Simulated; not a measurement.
# Zr2AgN2: a trial structure relaxed

The task: take a trial cell of Zr2AgN2 to zero force and stress.

Computed with an electronic-structure code (DFT PBE, scalar-relativistic, plane waves, PAW, unless a step's input says otherwise).

### 1 Starting point

Symmetry: P4/mmm, No. 123, tetragonal system. The conventional cell has a = 3.924 Å, b = 3.924 Å, c = 5.323 Å, α = 90.00°, β = 90.00°, γ = 90.00°. Around Zr (site symmetry mmm) lie 4 N at 2.40 Å. Ag (site symmetry 4/mmm) is surrounded by 8 N at 3.05 Å and 8 Zr at 3.31 Å. Around N (site symmetry 4mm) lie 4 Zr at 2.40 Å and 4 Ag at 3.05 Å.

As a file:

```cif
data_structure
_symmetry_space_group_name_H-M 'P4/mmm'
_symmetry_Int_Tables_number 123
_cell_length_a 3.9241
_cell_length_b 3.9241
_cell_length_c 5.3230
_cell_angle_alpha 90.000
_cell_angle_beta 90.000
_cell_angle_gamma 90.000
_cell_volume 81.97
loop_
_atom_site_label
_atom_site_type_symbol
_atom_site_symmetry_multiplicity
_atom_site_Wyckoff_symbol
_atom_site_fract_x
_atom_site_fract_y
_atom_site_fract_z
_atom_site_occupancy
Zr1 Zr 2 e 0.00000 0.50000 0.50000 1
Ag1 Ag 1 a 0.00000 0.00000 0.00000 1
N1 N 2 h 0.50000 0.50000 0.24000 1
```

A structure generator made this guess: species swapped into a database cell of CeMg2Si2 (P4/mmm, No. 123), with Ag on the Ce sites, Zr on the Mg sites and N on the Si sites. Lengths come from tabulated atomic sizes and are only a guess.

### 2 Probe: one point on a coarse mesh

Input file input.yaml:

```yaml
crystal:
  lattice:
    - [3.9241359, 0.0, 0.0]
    - [0.0, 3.9241359, 0.0]
    - [0.0, 0.0, 5.32297481]
  atoms:
    - { symbol: Zr, position: [0.0, 0.5, 0.5] }
    - { symbol: Zr, position: [0.5, 0.0, 0.5] }
    - { symbol: Ag, position: [0.0, 0.0, 0.0] }
    - { symbol: "N", position: [0.5, 0.5, 0.23999999] }
    - { symbol: "N", position: [0.5, 0.5, 0.76000001] }
basis:
  ecutwfc: 420
kpoints:
  mp_grid: { grid: [4, 4, 4] }
hamiltonian:
  xc: pbe
scf:
  occupations: { method: gaussian, width: 0.1 }
  lower_state_search: "off"
output:
  forces: true
  stress: true
  eigenvalues: true
```

The run is started by

```bash
$ dft run input.yaml --threads 1 --pin off --max-ram 2048MiB --backend cpu --events-out ev --progress --plain --runs-dir out
```

Log, cut to the lines that bear on the results:

```text
[...]
SCF converged after 8 iterations
Free energy (F): -16724.511404 eV
[...]
E sigma→0 (E₀):  -16724.501384 eV
Entropy (-TS):   -0.020040 eV (-4.008 meV/atom)
Fermi energy:    12.274794 eV
[...]
--- Forces (eV/Å), atoms counted from 1 ---
  atom   1  Zr     0.00000000    -0.00000000     0.00000000
  atom   2  Zr     0.00000000    -0.00000000     0.00000000
  atom   3  Ag     0.00000000     0.00000000     0.00000000
  atom   4  N      0.00000000     0.00000000     2.29507943
  atom   5  N      0.00000000     0.00000000    -2.29507943
[...]
--- Stress (GPa, compression-positive) ---
       -1.307906       0.000000       0.000000
        0.000000      -1.307906       0.000000
        0.000000       0.000000     -14.853198
  P = ⅓ Tr σ = -5.8230 GPa (-58.230 kbar)
--- Band table (eV; the first three rows and the last of 18) ---
[...]
```

Run time: 3.1 s. Hardware: 1 thread of Arm Neoverse V1, shared host; peak memory 0.35 GiB.

From the probe: pressure -5.8 GPa, largest force 2.30 eV/Å, gap on this mesh none (metal). A guess like this is first relaxed loosely on the coarse mesh.

### 3 Spin check on a coarse mesh

input.yaml: that of step 2 with these lines changed.

```diff
@@ -8,3 +8,3 @@
     - { symbol: Zr, position: [0.5, 0.0, 0.5] }
-    - { symbol: Ag, position: [0.0, 0.0, 0.0] }
+    - { symbol: Ag, position: [0.0, 0.0, 0.0], spin: 1.0 }
     - { symbol: "N", position: [0.5, 0.5, 0.23999999] }
@@ -24 +24,4 @@
   eigenvalues: true
+  populations: true
+magnetization:
+  spin_polarized: true
```

The run is started by

```bash
$ dft run input.yaml --threads 1 --pin off --max-ram 2048MiB --backend cpu --events-out ev --progress --plain --runs-dir out
```

Log, cut to the lines that bear on the results:

```text
[...]
SCF converged after 17 iterations
Magnetization: -0.0000 μB (26.5000 up, 26.5000 down)
Absolute magnetization: 0.0000 μB (∫|ρ↑−ρ↓|, with the PAW one-centre terms)
Spin contamination: 0.0000 ħ² per cell (⟨S²⟩ above its minimum at these occupations)
[...]
        0.000000      -1.307993       0.000000
        0.000000       0.000000     -14.853068
  P = ⅓ Tr σ = -5.8230 GPa (-58.230 kbar)
--- Band table (eV; the first three rows and the last of 36) ---
[...]
--- Löwdin populations: 5 sites ---
  site symbol       q [e]    m [muB]
     0     Zr     11.4692    -0.0000
     1     Zr     11.4692    -0.0000
     2     Ag     18.4443     0.0000
     3      N      5.6962     0.0000
     4      N      5.6962     0.0000
  spilling = 0.004245 (of n_electrons = 53.000000)
```

Wall time 14 s (1 thread of Arm Neoverse V1, shared host); peak memory 0.38 GiB.

By site:

```
atom  Löwdin electrons
 Zr1             11.47
 Zr2             11.47
 Ag3             18.44
  N4              5.70
  N5              5.70
```

The Löwdin counts miss 0.22 of the 53 electrons, which the atomic orbitals do not span, so they are no charges.

The same cell is solved with trial moments on Ag. The largest site moment that stays is 0.00 μB and the cell's total 0.00 μB. The workflow keeps spin only above 0.25 μB on a site, so the next run goes without spin.

(Continued in part 2 of 4.)
